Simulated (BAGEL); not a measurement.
**GeSiH5F (SMILES F[SiH2][GeH3]): HF/cc-pVDZ (density fitting with qzvpp-jkfit)**

Aim: the vertical ionisation energy of GeSiH5F at HF/cc-pVDZ (density fitting with qzvpp-jkfit), from 2 runs. 

The calculation is run with BAGEL 1.2.2.

2 further runs of the same task are left out: 2 that didn't finish. Runs told in other sessions of the task aren't counted.

### Step 1. The system as given

GeSiH5F has 8 atoms, charge 0, and is taken as a singlet. SMILES: `F[SiH2][GeH3]`. Geometry: relaxed at PBE0-D4/def2-TZVP.

Bond lengths: F1–Si2 1.606 Å, Si2–Ge3 2.380 Å, Si2–H4 1.485 Å, Si2–H5 1.486 Å, Ge3–H6 1.536 Å, Ge3–H7 1.539 Å, Ge3–H8 1.536 Å. Some angles: F1–Si2–Ge3 109.6°, F1–Si2–H4 107.7°, F1–Si2–H5 107.7°, Ge3–Si2–H4 111.2°, Ge3–Si2–H5 111.2°, Si2–Ge3–H6 110.9°, Si2–Ge3–H7 108.9°, Si2–Ge3–H8 110.9°, H4–Si2–H5 109.2°, H6–Ge3–H7 108.5°.

### Step 2. A single-point energy at HF/cc-pVDZ (density fitting with qzvpp-jkfit)

Input file calc.json:

```json
{ "bagel": [

{
  "title": "molecule",
  "basis": "cc-pvdz.json",
  "df_basis": "qzvpp-jkfit",
  "angstrom": true,
  "geometry": [
    { "atom": "F", "xyz": [   -1.938100,    1.112400,   -0.414200 ] },
    { "atom": "Si", "xyz": [   -0.486300,    0.615800,   -0.887500 ] },
    { "atom": "Ge", "xyz": [    0.536200,   -0.636700,    0.858900 ] },
    { "atom": "H", "xyz": [   -0.666700,   -0.210900,   -2.108300 ] },
    { "atom": "H", "xyz": [    0.315100,    1.819700,   -1.226800 ] },
    { "atom": "H", "xyz": [    0.716700,    0.223700,    2.118800 ] },
    { "atom": "H", "xyz": [    1.922000,   -1.110700,    0.387600 ] },
    { "atom": "H", "xyz": [   -0.306700,   -1.870500,    1.215900 ] }
  ]
},
{ "title": "hf" },
{ "title": "print", "file": "orbitals.molden", "orbitals": true }

]}
```

The basis set cc-pVDZ is read from a file made from the Basis Set Exchange's data (not shown).

Command:

```console
BAGEL_NUM_THREADS=1 BAGEL calc.json > calc.out
```

Log:

```text
* using 1 threads per process

  ===============================================================
  ===============================================================

  *** Geometry ***

  { "atom" : "F", "xyz" : [     -3.662478,      2.102131,     -0.782725 ] },
  { "atom" : "Si", "xyz" : [     -0.918974,      1.163693,     -1.677132 ] },
  { "atom" : "Ge", "xyz" : [      1.013271,     -1.203189,      1.623086 ] },
  { "atom" : "H", "xyz" : [     -1.259880,     -0.398543,     -3.984110 ] },
  { "atom" : "H", "xyz" : [      0.595453,      3.438735,     -2.318316 ] },
  { "atom" : "H", "xyz" : [      1.354367,      0.422732,      4.003952 ] },
  { "atom" : "H", "xyz" : [      3.632054,     -2.098919,      0.732458 ] },
  { "atom" : "H", "xyz" : [     -0.579579,     -3.534733,      2.297718 ] },

  Number of auxiliary basis functions:      561

  Since a DF basis is specified, we compute 2- and 3-index integrals:
    o Being stored without compression. Storage requirement is 0.032 GB

  Number of basis functions:       84
  Number of electrons      :       60

    * METHOD: MOLECULE                             0.34

  *** RHF ***

  === Nuclear Repulsion ===
   256.9068552721

      * DIIS with orbital gradients will be used.

  === RHF iteration (cc-pvdz.json) ===
      0      -2466.51479875          0.01156451           0.11
      1      -2466.61471367          0.00726315           0.11
      2      -2466.65907340          0.00124150           0.11
      3      -2466.66061971          0.00019000           0.11
      4      -2466.66065008          0.00004047           0.10
      5      -2466.66065222          0.00000748           0.10
      6      -2466.66065231          0.00000178           0.10
      7      -2466.66065231          0.00000054           0.10
      8      -2466.66065231          0.00000020           0.10
      9      -2466.66065231          0.00000007           0.10
     10      -2466.66065231          0.00000002           0.10
     11      -2466.66065231          0.00000001           0.10
    * SCF iteration converged.

    * Permanent dipole moment:
           (   -0.533191,     0.192359,     0.151079) a.u.

    * METHOD: HF                                   1.49

    * METHOD: PRINT                                0.02

  ===============================================================
```

It took 2 s on 1 thread of Arm Neoverse V1, shared host; peak memory 0.14 GiB.

### Step 3. The doublet cation at the same level

Input file input.json:

```json
{ "bagel" : [

{
  "title" : "molecule",
  "basis" : "cc-pvdz.json",
  "df_basis" : "qzvpp-jkfit",
  "angstrom" : "true",
  "geometry" : [
    { "atom" : "F", "xyz" : [   -1.938100,    1.112400,   -0.414200 ] },
    { "atom" : "Si", "xyz" : [   -0.486300,    0.615800,   -0.887500 ] },
    { "atom" : "Ge", "xyz" : [    0.536200,   -0.636700,    0.858900 ] },
    { "atom" : "H", "xyz" : [   -0.666700,   -0.210900,   -2.108300 ] },
    { "atom" : "H", "xyz" : [    0.315100,    1.819700,   -1.226800 ] },
    { "atom" : "H", "xyz" : [    0.716700,    0.223700,    2.118800 ] },
    { "atom" : "H", "xyz" : [    1.922000,   -1.110700,    0.387600 ] },
    { "atom" : "H", "xyz" : [   -0.306700,   -1.870500,    1.215900 ] }
  ]
},
{
  "title" : "uhf",
  "charge" : 1,
  "nopen" : 1
},
{
  "title" : "print",
  "file" : "orbitals.molden",
  "orbitals" : "true"
}

]}
```

The basis set cc-pVDZ is read from a file made from the Basis Set Exchange's data (not shown).

Command:

```console
BAGEL_NUM_THREADS=1 BAGEL input.json > input.out
```

Log:

```text
* using 1 threads per process

  ===============================================================
  ===============================================================

  *** Geometry ***

  { "atom" : "F", "xyz" : [     -3.662478,      2.102131,     -0.782725 ] },
  { "atom" : "Si", "xyz" : [     -0.918974,      1.163693,     -1.677132 ] },
  { "atom" : "Ge", "xyz" : [      1.013271,     -1.203189,      1.623086 ] },
  { "atom" : "H", "xyz" : [     -1.259880,     -0.398543,     -3.984110 ] },
  { "atom" : "H", "xyz" : [      0.595453,      3.438735,     -2.318316 ] },
  { "atom" : "H", "xyz" : [      1.354367,      0.422732,      4.003952 ] },
  { "atom" : "H", "xyz" : [      3.632054,     -2.098919,      0.732458 ] },
  { "atom" : "H", "xyz" : [     -0.579579,     -3.534733,      2.297718 ] },

  Number of auxiliary basis functions:      561

  Since a DF basis is specified, we compute 2- and 3-index integrals:
    o Being stored without compression. Storage requirement is 0.032 GB

  Number of basis functions:       84
  Number of electrons      :       60

    * METHOD: MOLECULE                             0.34

  *** Open-shell HF ***

  === Nuclear Repulsion ===
   256.9068552721

      * DIIS with orbital gradients will be used.

  === UHF iteration (cc-pvdz.json) ===
      0      -2466.10817531          0.02549410           0.21
      1      -2466.22667167          0.01756979           0.21
      2      -2466.26342588          0.01079642           0.20
      3      -2466.29065736          0.00111271           0.21
      4      -2466.29117117          0.00032376           0.21
      5      -2466.29122410          0.00013673           0.20
      6      -2466.29124175          0.00005369           0.20
      7      -2466.29124620          0.00003321           0.20
      8      -2466.29124911          0.00001645           0.21
      9      -2466.29124994          0.00000751           0.20
     10      -2466.29125005          0.00000317           0.20
     11      -2466.29125009          0.00000132           0.20
     12      -2466.29125010          0.00000072           0.21
     13      -2466.29125010          0.00000035           0.21
     14      -2466.29125010          0.00000016           0.21
     15      -2466.29125010          0.00000010           0.21
     16      -2466.29125010          0.00000006           0.20
     17      -2466.29125010          0.00000003           0.20
     18      -2466.29125010          0.00000002           0.20
     19      -2466.29125010          0.00000001           0.21
     20      -2466.29125010          0.00000001           0.20
    * SCF iteration converged.

    * S^2 (UHF) is 0.7589

    * Permanent dipole moment:
           (   -0.913138,     0.242235,     0.459370) a.u.

    * METHOD: UHF                                  4.57

    * METHOD: PRINT                                0.02

  ===============================================================
```

Run time: 5.1 s. Hardware: 1 thread of Arm Neoverse V1, shared host; peak memory 0.14 GiB.

### Step 4. Results

Level: HF/cc-pVDZ (density fitting with qzvpp-jkfit).

| quantity | value |
| --- | --- |
| singlet GeSiH5F: total energy | -2466.66065 Eh |
| singlet GeSiH5F: dipole moment | 1.49 D |
| singlet GeSiH5F: HOMO energy | -11.06 eV |
| singlet GeSiH5F: LUMO energy | 3.02 eV |
| singlet GeSiH5F: HOMO–LUMO gap | 14.08 eV |
| doublet cation: total energy | -2466.29125 Eh |
| doublet cation: ⟨S²⟩ | 0.759 |
| vertical ionisation energy (to the doublet cation) | 10.052 eV |

**Reading.** The vertical ionisation energy comes to 10.05 eV (970 kJ/mol). The negative HOMO energy of the first species, 11.06 eV, lies 1.01 eV above that difference.
